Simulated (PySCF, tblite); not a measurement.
# C5H12BO2P: geometry, infrared bands and NMR shifts

What infrared bands and NMR shifts should C5H12BO2P (`C[C@@H]1COB(P)O[C@@H]1C`) show?

Computed with tblite 0.8.0 and PySCF 2.14.0, with density-fitted response routines of our own, on a single molecule in the gas phase. Atoms count from 0, in the outputs and in this text.

## (1) The starting structure

21 atoms, charge 0, multiplicity 1; geometry from: force field or distance geometry start.

Bonds of the start (Å): C0–C1 1.48, C1–C2 1.52, C2–O3 1.40, O3–B4 1.48, B4–P5 1.92, B4–O6 1.46, O6–C7 1.41, C7–C8 1.49, C7–C1 1.50, C0–H9 1.12, C0–H10 1.10, C0–H11 1.12, C1–H12 1.13, C2–H13 1.10, C2–H14 1.10, P5–H15 1.45, P5–H16 1.45, C7–H17 1.11, C8–H18 1.13, C8–H19 1.12, C8–H20 1.10.

## (2) Relaxing the molecule with GFN2-xTB

The job: settings as JSON, then the geometry in Å.

```
{"job": {"kind": "relax", "xc": "GFN2-xTB", "basis": "xTB"}, "charge": 0, "multiplicity": 1}
C     -2.085100     0.655500     0.031400
C     -0.615100     0.582500    -0.090600
C     -0.252800     0.694500    -1.560400
O      1.076200     1.136900    -1.591800
B      1.780500     0.285100    -0.610100
P      3.420300     0.868200     0.201500
O      1.125600    -0.965500    -0.219600
C      0.054200    -0.563100     0.599700
C     -0.781100    -1.779100     0.838900
H     -2.580300     0.462700    -0.954500
H     -2.546500     0.041400     0.819100
H     -2.352800     1.721200     0.263400
H     -0.202600     1.512700     0.389500
H     -0.930800     1.435200    -2.014300
H     -0.343600    -0.275300    -2.066600
H      4.402200    -0.180600     0.006900
H      3.201900     1.048800     1.624200
H      0.522800    -0.235700     1.550600
H     -1.282000    -1.777200     1.847600
H     -0.087000    -2.653000     0.872700
H     -1.532900    -1.998300     0.061800
```

Started as:

```console
$ OMP_NUM_THREADS=1 python probes_run.py task.json out
```

One launch serves the whole session: the jobs run in the order shown.

Output:

```text
step      E/eV     max force
  0    -781.28434    3.621
  1    -781.87516    2.151
  2    -782.20111    1.924
  3    -782.36975    1.480
  4    -782.71219    0.747
  5    -782.75317    0.618
  6    -782.85254    0.589
  7    -782.87945    0.573
  8    -782.92277    0.387
  9    -782.94400    0.407
 10    -782.98351    0.552
 11    -783.01616    0.486
 12    -783.04425    0.454
 13    -783.06480    0.424
 14    -783.08642    0.404
 15    -783.11197    0.611
 16    -783.14799    0.665
 17    -783.18986    0.480
 18    -783.23243    0.459
 19    -783.27670    0.540
 20    -783.33022    0.641
 21    -783.38909    0.660
 22    -783.43508    0.376
 23    -783.45568    0.583
 24    -783.48342    0.626
 25    -783.51051    0.486
 26    -783.55608    0.384
 27    -783.57144    0.382
 28    -783.58721    0.304
 29    -783.59894    0.195
 30    -783.60526    0.176
 31    -783.61059    0.169
 32    -783.61562    0.187
 33    -783.62081    0.191
 34    -783.62643    0.185
 35    -783.63244    0.196
 36    -783.63901    0.213
 37    -783.64531    0.187
 38    -783.65085    0.175
 39    -783.65550    0.193
 40    -783.66056    0.178
 41    -783.66694    0.184
 42    -783.67445    0.164
 43    -783.68042    0.154
 44    -783.68475    0.136
 45    -783.68769    0.125
 46    -783.68980    0.121
 47    -783.69167    0.118
 48    -783.69446    0.113
 49    -783.69774    0.127
 50    -783.70115    0.133
 51    -783.70424    0.138
 52    -783.70677    0.124
 53    -783.70923    0.104
 54    -783.71156    0.103
 55    -783.71334    0.090
 56    -783.71472    0.080
 57    -783.71619    0.089
 58    -783.71879    0.145
 59    -783.72140    0.153
 60    -783.72390    0.099
 61    -783.72570    0.078
 62    -783.72697    0.074
 63    -783.72789    0.065
 64    -783.72850    0.042
 65    -783.72890    0.040
 66    -783.72927    0.044
 67    -783.72966    0.056
 68    -783.73005    0.047
 69    -783.73035    0.035
 70    -783.73058    0.047
 71    -783.73082    0.048
 72    -783.73118    0.058
 73    -783.73157    0.050
 74    -783.73196    0.047
 75    -783.73230    0.040
 76    -783.73259    0.036
 77    -783.73287    0.030
 78    -783.73311    0.032
 79    -783.73334    0.040
 80    -783.73361    0.039
 81    -783.73401    0.045
 82    -783.73464    0.052
 83    -783.73551    0.057
 84    -783.73651    0.065
 85    -783.73752    0.078
 86    -783.73856    0.075
 87    -783.73962    0.060
 88    -783.74046    0.060
 89    -783.73971    0.184
 90    -783.74152    0.064
 91    -783.74201    0.065
 92    -783.74480    0.074
 93    -783.74590    0.111
 94    -783.74703    0.088
 95    -783.74782    0.075
 96    -783.74876    0.075
 97    -783.74968    0.104
 98    -783.75057    0.092
 99    -783.75180    0.130
100    -783.75351    0.085
101    -783.75529    0.104
102    -783.75688    0.111
103    -783.75827    0.147
104    -783.75968    0.110
105    -783.76154    0.110
106    -783.76413    0.128
107    -783.76668    0.081
108    -783.76854    0.124
109    -783.77059    0.093
110    -783.77213    0.111
111    -783.77355    0.060
112    -783.77432    0.065
113    -783.77528    0.061
114    -783.77654    0.096
115    -783.77815    0.095
116    -783.77934    0.131
117    -783.78034    0.102
118    -783.78146    0.082
119    -783.78322    0.130
120    -783.78437    0.129
121    -783.78564    0.122
122    -783.78653    0.063
123    -783.78716    0.069
124    -783.78796    0.058
125    -783.78889    0.069
126    -783.79015    0.062
127    -783.79091    0.056
128    -783.79167    0.058
129    -783.79251    0.066
130    -783.79392    0.077
131    -783.79440    0.201
132    -783.79687    0.066
133    -783.79801    0.056
134    -783.79887    0.072
135    -783.79922    0.035
136    -783.79966    0.035
137    -783.80021    0.029
138    -783.80038    0.029
139    -783.80059    0.032
140    -783.80076    0.027
141    -783.80093    0.021
142    -783.80110    0.021
143    -783.80125    0.025
144    -783.80135    0.021
145    -783.80143    0.020
146    -783.80150    0.016
147    -783.80157    0.020
148    -783.80165    0.024
149    -783.80173    0.021
150    -783.80178    0.015
151    -783.80181    0.011
152    -783.80184    0.011
153    -783.80187    0.012
154    -783.80190    0.016
155    -783.80195    0.016
156    -783.80199    0.021
157    -783.80204    0.021
158    -783.80208    0.015
159    -783.80213    0.017
160    -783.80217    0.012
161    -783.80220    0.010
```

Along the way: (not every step is listed)

| step | energy from step 0 (eV) | largest force (eV/Å) |
| --- | --- | --- |
| 0 | 0.0000 | 3.6212 |
| 1 | -0.5908 | 2.1512 |
| 2 | -0.9168 | 1.9239 |
| 3 | -1.0854 | 1.4795 |
| 4 | -1.4278 | 0.7468 |
| 5 | -1.4688 | 0.6176 |
| 6 | -1.5682 | 0.5895 |
| 7 | -1.5951 | 0.5729 |
| 8 | -1.6384 | 0.3866 |
| 22 | -2.1507 | 0.3761 |
| 36 | -2.3547 | 0.2127 |
| 50 | -2.4168 | 0.1330 |
| 64 | -2.4442 | 0.0417 |
| 78 | -2.4488 | 0.0322 |
| 92 | -2.4605 | 0.0740 |
| 106 | -2.4798 | 0.1282 |
| 120 | -2.5000 | 0.1290 |
| 134 | -2.5145 | 0.0719 |
| 148 | -2.5173 | 0.0238 |
| 156 | -2.5177 | 0.0212 |
| 157 | -2.5177 | 0.0210 |
| 158 | -2.5177 | 0.0149 |
| 159 | -2.5178 | 0.0168 |
| 160 | -2.5178 | 0.0120 |
| 161 | -2.5179 | 0.0099 |

Close pairs (by a distance rule), those that changed most:

| bond | before (Å) | after (Å) | change (Å) |
| --- | --- | --- | --- |
| O3–B4 | 1.478 | 1.351 | -0.127 |
| B4–O6 | 1.465 | 1.349 | -0.115 |
| P5–H16 | 1.451 | 1.381 | -0.070 |
| P5–H15 | 1.450 | 1.381 | -0.069 |
| C0–C1 | 1.477 | 1.524 | +0.047 |
| C1–C7 | 1.496 | 1.541 | +0.045 |
| C8–H18 | 1.126 | 1.086 | -0.040 |
| C0–H11 | 1.123 | 1.087 | -0.036 |

The final coordinates are the input of the step that follows.

## (3) Harmonic vibrations with GFN2-xTB

The job: settings as JSON, then the geometry in Å.

```
{"job": {"kind": "ir", "xc": "GFN2-xTB", "basis": "xTB"}, "charge": 0, "multiplicity": 1}
C     -2.283445     0.707432     0.182730
C     -0.759954     0.699756     0.178876
C     -0.204067     0.772066    -1.245982
O      1.209869     0.700881    -1.262524
B      1.864656     0.105069    -0.241406
P      3.771314    -0.018489    -0.364877
O      1.265319    -0.461448     0.826614
C     -0.156031    -0.516555     0.906204
C     -0.634120    -1.869493     0.384591
H     -2.679060    -0.103343    -0.422980
H     -2.658657     0.602362     1.197884
H     -2.651210     1.646230    -0.224630
H     -0.395680     1.586085     0.713791
H     -0.481447     1.721021    -1.716668
H     -0.600765    -0.045661    -1.859903
H      4.023184     0.270988     0.961493
H      3.975598     1.281776    -0.782329
H     -0.393781    -0.445110     1.976555
H     -1.695557    -1.998179     0.573987
H     -0.085864    -2.654974     0.898604
H     -0.439223    -1.963472    -0.680501
```

Output:

```text
mode    cm-1     km/mol
  1      80.3      1.20
  2      93.9      6.24
  3     101.6      6.03
  4     142.5      0.63
  5     178.8      0.38
  6     197.0      1.19
  7     240.9      0.90
  8     274.1      0.13
  9     315.8      0.43
 10     331.4      0.05
 11     375.8      4.91
 12     460.0     26.47
 13     485.8     22.28
 14     524.5      5.42
 15     583.7      3.61
 16     726.9     20.55
 17     747.4      9.48
 18     755.4     19.92
 19     833.7      9.18
 20     913.2      1.20
 21     926.5      2.85
 22     969.5      2.74
 23    1008.6     12.68
 24    1028.1      6.01
 25    1045.4      7.33
 26    1087.4      9.02
 27    1118.7    156.30
 28    1133.7      0.26
 29    1136.5      5.23
 30    1170.9    303.34
 31    1190.7     18.83
 32    1199.1     26.11
 33    1219.5    177.30
 34    1284.0      3.43
 35    1311.1     16.50
 36    1323.4    119.59
 37    1334.3     18.36
 38    1349.0      9.85
 39    1396.3     10.19
 40    1411.7      4.63
 41    1473.7      3.14
 42    1475.7      2.33
 43    1494.2      3.29
 44    1500.5      6.82
 45    1506.3      1.07
 46    2330.5     98.10
 47    2416.0    131.59
 48    2887.6     46.01
 49    2901.1     17.94
 50    2923.4     65.29
 51    2937.6     39.71
 52    3036.9     27.93
 53    3040.8     18.42
 54    3042.3     27.07
 55    3048.5     19.29
 56    3050.8     14.42
 57    3052.7     41.05
```

The strongest bands and the atoms that carry them (share of the mass-weighted mode):

```
cm⁻¹  km/mol                        atoms
1119   156.3  H15 27 %, H16 27 %, C1 11 %
1171   303.3    B4 25 %, O3 18 %, O6 18 %
1220   177.3  B4 29 %, H14 28 %, H17 10 %
1323   119.6            H17 39 %, B4 16 %
2330    98.1           H16 49 %, H15 48 %
2416   131.6           H15 49 %, H16 48 %
2888    46.0                     H17 92 %
2923    65.3                     H12 84 %
```

## (4) Shielding tensors: PBE0/pcSseg-1

Same as in step 3 but for these lines:

```diff
@@ -1,2 +1,2 @@
-{"job": {"kind": "ir", "xc": "GFN2-xTB", "basis": "xTB"}, "charge": 0, "multiplicity": 1}
+{"job": {"kind": "nmr", "xc": "PBE0", "basis": "pcSseg-1"}, "charge": 0, "multiplicity": 1}
 C     -2.283445     0.707432     0.182730
```

Level: GIAO PBE0/pcSseg-1 NMR shielding, non-relativistic, gas phase.

Output:

```text
coarse grid: 17752 points
cycle   1  E = -713.6907081588  dE =  1.215e+00  |g| = 7.953e-01  |ddm| = 3.977e+00
cycle   2  E = -713.5943099561  dE =  9.640e-02  |g| = 1.097e+00  |ddm| = 1.385e+00
cycle   3  E = -713.8094692100  dE = -2.152e-01  |g| = 9.889e-02  |ddm| = 8.556e-01
cycle   4  E = -713.8112265354  dE = -1.757e-03  |g| = 3.772e-02  |ddm| = 9.820e-02
cycle   5  E = -713.8115505004  dE = -3.240e-04  |g| = 6.852e-03  |ddm| = 3.620e-02
cycle   6  E = -713.8115592922  dE = -8.792e-06  |g| = 3.151e-03  |ddm| = 8.834e-03
final grid: 166056 points
cycle   7  E = -713.8864154843  dE = -6.619e-05  |g| = 1.452e-02  |ddm| = 4.487e-02
cycle   8  E = -713.8863724592  dE =  4.303e-05  |g| = 2.118e-02  |ddm| = 2.517e-02
cycle   9  E = -713.8864570847  dE = -8.463e-05  |g| = 1.829e-03  |ddm| = 1.514e-02
cycle  10  E = -713.8864577643  dE = -6.796e-07  |g| = 3.889e-04  |ddm| = 1.756e-03
cycle  11  E = -713.8864577885  dE = -2.425e-08  |g| = 1.749e-04  |ddm| = 4.571e-04
cycle  12  E = -713.8864577939  dE = -5.411e-09  |g| = 4.413e-05  |ddm| = 1.585e-04
cycle  13  E = -713.8864577943  dE = -3.681e-10  |g| = 9.480e-06  |ddm| = 4.507e-05
converged SCF energy = -713.8864577943

GIAO shielding tensors (ppm)
atom      isotropic    diamagn.    paramagn.     s11        s22        s33       span
  0 C      172.030     246.545     -74.515    162.929    165.015    188.146     25.216
  1 C      148.046     255.025    -106.979    141.032    146.590    156.516     15.484
  2 C      119.824     246.878    -127.055     94.311    101.629    163.531     69.220
  3 O      200.519     394.696    -194.177     86.497    187.406    327.653    241.156
  4 B       68.973     199.089    -130.116     47.392     67.401     92.126     44.734
  5 P      596.707     966.973    -370.267    522.080    629.042    638.999    116.920
  6 O      170.159     396.853    -226.694     55.861    151.574    303.043    247.182
  7 C      112.279     246.407    -134.128     86.423    103.336    147.080     60.657
  8 C      168.459     250.347     -81.888    152.959    165.174    187.244     34.285
  9 H       31.143      30.961       0.182     26.674     30.222     36.531      9.856
 10 H       30.757      29.982       0.775     26.298     28.078     37.894     11.596
 11 H       30.696      29.274       1.421     25.819     28.045     38.224     12.404
 12 H       29.619      34.932      -5.313     25.876     28.394     34.588      8.712
 13 H       27.707      30.867      -3.160     22.467     28.308     32.346      9.879
 14 H       27.765      32.106      -4.341     24.709     27.339     31.249      6.540
 15 H       30.539      30.455       0.084     25.244     28.597     37.775     12.531
 16 H       30.515      30.188       0.327     25.242     28.411     37.891     12.648
 17 H       27.581      32.775      -5.193     24.287     26.849     31.607      7.321
 18 H       30.741      31.166      -0.425     25.288     29.697     37.238     11.950
 19 H       30.174      29.994       0.179     26.017     28.059     36.445     10.428
 20 H       30.699      32.226      -1.527     26.814     30.187     35.096      8.282
```

Wall time 85 s (1 thread of Arm Neoverse N1, shared host); peak memory 0.9 GiB.

Shifts follow as δ = σ(reference) − σ, with reference shieldings (ppm) from runs at the same level and on the same kind of geometry: 1H TMS 31.72, 13C TMS 186.9, 17O H2O 336.1, 31P H3PO4 318.4, 11B BF3·OEt2 100.1. The references are single molecules in the gas phase, so shifts against H2O, NH3, PH3, H3PO4 or CFCl3 are not on the usual liquid scales and can be off by tens of ppm. Atoms listed in one row are averaged.

```csv
atoms,environment,σ (ppm),δ (ppm),δ scaled to CDCl3
C7,sp3 CH bonded to O,112.3,74.6,70.9
C2,sp3 CH2 bonded to O,119.8,67.1,63.6
C1,sp3 CH in a ring,148.0,38.9,36.0
C8,methyl carbon,168.5,18.5,16.1
C0,methyl carbon,172.0,14.9,12.6
H17,hydrogen on an sp3 CH bonded to O,27.58,4.14,4.00
H13,hydrogen on an sp3 CH2 bonded to O,27.71,4.01,3.89
H14,hydrogen on an sp3 CH2 bonded to O,27.77,3.95,3.83
H12,hydrogen on an sp3 CH in a ring,29.62,2.10,2.08
"H15, H16",hydrogen on a phosphorus bonded to B,30.53,1.19,–
"H18, H19, H20",hydrogen on a methyl carbon,30.54,1.18,1.22
"H9, H10, H11",hydrogen on a methyl carbon,30.86,0.85,0.91
O6,"oxygen bonded to C, B, in a 6-membered ring",170.2,165.9,–
O3,"oxygen bonded to C, B, in a 6-membered ring",200.5,135.6,–
B4,"boron bonded to 2 O, P, in a 6-membered ring",69.0,31.1,–
P5,"phosphorus bonded to B, 2 H",596.7,-278.3,–
```

The scaled column applies a straight-line fit of computed shieldings to shifts measured in CDCl3 (root-mean-square error 0.16 ppm for H, 1.9 ppm for C).

The run also stored atomic charges by several schemes (e):

```csv
atoms,Mulliken,IAO,Hirshfeld,ESP fit
C0,-0.19,-0.42,-0.11,-0.44
C1,-0.45,-0.14,-0.03,0.06
C2,0.16,-0.05,0.01,-0.02
O3,-0.50,-0.40,-0.18,-0.37
B4,0.49,0.30,0.18,0.52
P5,-0.14,0.03,-0.03,-0.39
O6,-0.49,-0.41,-0.18,-0.51
C7,0.05,0.09,0.06,0.52
C8,-0.24,-0.43,-0.12,-0.41
```

Mayer bond orders: C0–C1 1.05, C1–C2 1.00, C2–O3 0.87, O3–B4 1.16, B4–P5 1.04, B4–O6 1.16, O6–C7 0.84, C7–C8 1.03, C7–C1 1.01.

Ring of atoms C1, C2, O3, B4, O6, C7: NICS(0) -2.0, NICS(1) -1.9, NICS(1)zz 0.3 ppm (means of both faces).

## (5) Results

| quantity | value |
| --- | --- |
| strongest single infrared mode (GFN2-xTB) | 1171 cm⁻¹, 303 km/mol |
| zero-point energy (GFN2-xTB) | 106.0 kcal/mol |
| 13C shifts against TMS (PBE0/pcSseg-1) | 74.6, 67.1, 38.9, 18.5, 14.9 ppm |
| 1H shifts against TMS (PBE0/pcSseg-1, means over atoms taken as alike) | 4.14, 4.01, 3.95, 2.10, 1.19, 1.18, 0.85 ppm |
| 17O shifts against H2O (PBE0/pcSseg-1) | 165.9, 135.6 ppm |
| 11B shifts against BF3·OEt2 (PBE0/pcSseg-1) | 31.1 ppm |
| 31P shifts against H3PO4 (PBE0/pcSseg-1) | -278.3 ppm |

What this shows: The optimisation took 161 steps and gained 2.518 eV; among the close pairs (by a distance rule), O3–B4 changed most, from 1.478 to 1.351 Å. All 57 modes are real, so the xTB geometry is a minimum. The strongest single mode, at 1171 cm⁻¹, has its largest shares on B4, O3 and O6 (the list is cut at 3 atoms). GFN2-xTB is a fitted tight-binding method: band positions and strengths are rough. Its intensities can rank the bands wrongly. C7 (sp3 CH bonded to O) lies farthest downfield among carbon, at 74.6 ppm; deshielded by the electronegative neighbour. H17 (hydrogen on an sp3 CH bonded to O) lies farthest downfield among hydrogen, at 4.14 ppm; its carbon carries O, an electronegative neighbour.
